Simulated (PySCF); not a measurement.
# SiNH2BrClF (SMILES N[Si](F)(Cl)Br) at r2SCAN/def2-SVP

Aim: the vertical ionisation energy of SiNH2BrClF at r2SCAN/def2-SVP, from 2 runs. The job is set up through a Python script.

The results are computed with PySCF 2.14.0.

## Step 1: The structure to begin with

SiNH2BrClF has 7 atoms, charge 0, and is taken as a singlet. SMILES: `N[Si](F)(Cl)Br`. Geometry: relaxed at PBE0-D4/def2-TZVP. This is one conformer, not always the lowest.

Bond lengths: N1–Si2 1.676 Å, Si2–F3 1.585 Å, Si2–Cl4 2.029 Å, Si2–Br5 2.194 Å, N1–H6 1.005 Å, N1–H7 1.005 Å. Angles: N1–Si2–F3 114.8°, N1–Si2–Cl4 109.0°, N1–Si2–Br5 109.5°, F3–Si2–Cl4 105.7°, F3–Si2–Br5 105.5°, Cl4–Si2–Br5 112.4°, Si2–N1–H6 122.7°, Si2–N1–H7 122.5°, H6–N1–H7 113.9°.

## Step 2: The energy at r2SCAN/def2-SVP

Input file run.py:

```python
from pyscf import gto, dft

system = gto.M(
    atom='''
N      1.520663    -0.719230     1.232668
Si    -0.739261     0.267585    -0.754946
F     -0.183303    -0.264562    -3.650195
Cl    -3.995826    -1.594173     0.035527
Br    -1.155190     4.381330    -0.445597
H      3.085167     0.296309     1.591905
H      1.584157    -2.495383     1.904466
''',
    basis='def2-svp',
    verbose=3,
    unit='bohr',
    max_memory=1860,
)

mf = dft.RKS(system)
mf.xc = 'r2scan'
mf.conv_tol = 1e-10
mf.grids.level = 5
mf.kernel()
if not mf.converged:
    mf = mf.newton().run(mf.mo_coeff, mf.mo_occ)

energy = mf.e_tot
print('E = %.10f Eh' % energy)
```

Command:

```sh
OMP_NUM_THREADS=1 python run.py
```

The log of the run:

```text
converged SCF energy = -3479.04473859235
E = -3479.0447385923 Eh
```

Wall time 58 s (1 thread of Arm Neoverse V1, shared host); peak memory 0.58 GiB.

## Step 3: The doublet cation at the same level

Input file input.xyz:

```xyz
7

N      0.804700    -0.380600     0.652300
Si    -0.391200     0.141600    -0.399500
F     -0.097000    -0.140000    -1.931600
Cl    -2.114500    -0.843600     0.018800
Br    -0.611300     2.318500    -0.235800
H      1.632600     0.156800     0.842400
H      0.838300    -1.320500     1.007800
```

Input file input.py:

```python
from pyscf import gto, dft

molecule = gto.Mole()
molecule.atom = 'input.xyz'
molecule.verbose = 3
molecule.max_memory = 1860
molecule.basis = 'def2-svp'
molecule.charge = 1
molecule.spin = 1
molecule.build()

mf = dft.UKS(molecule, xc='r2scan')
mf.conv_tol = 1e-10
mf.grids.level = 5
mf.kernel()
if not mf.converged:
    mf = mf.newton().run(mf.mo_coeff, mf.mo_occ)

etot = mf.e_tot
print('Final energy', etot)
```

Command:

```sh
OMP_NUM_THREADS=1 python input.py
```

The log of the run:

```text
WARN: HOMO -0.324232146470628 >= LUMO -0.324232146470627

SCF not converged.
SCF energy = -3478.66869425025 after 50 cycles  <S^2> = 0.7556856  2S+1 = 2.0056775
converged SCF energy = -3478.66869425144  <S^2> = 0.75568594  2S+1 = 2.0056779
Final energy -3478.668694251441
```

It took 3.9 min on 1 thread of Arm Neoverse V1, shared host; peak memory 1 GiB.

## Step 4: Outcome

At r2SCAN/def2-SVP:

| quantity | value |
| --- | --- |
| singlet SiNH2BrClF: total energy | -3479.04474 Eh |
| singlet SiNH2BrClF: dipole moment | 2.80 D |
| singlet SiNH2BrClF: HOMO energy | -7.10 eV |
| singlet SiNH2BrClF: LUMO energy | 0.03 eV |
| singlet SiNH2BrClF: HOMO–LUMO gap | 7.13 eV |
| doublet cation: total energy | -3478.66869 Eh |
| doublet cation: HOMO energy (highest over α and β) | -13.37 eV |
| doublet cation: LUMO energy (lowest over α and β) | -13.18 eV |
| doublet cation: ⟨S²⟩ | 0.756 |
| vertical ionisation energy (to the doublet cation) | 10.233 eV |

The vertical ionisation energy comes to 10.23 eV (987 kJ/mol). −ε(HOMO) before ionisation, 7.10 eV, is 3.13 eV below this ionisation energy. Mulliken charges (doublet cation) run from -0.23 on F3 to +0.91 on Si2.
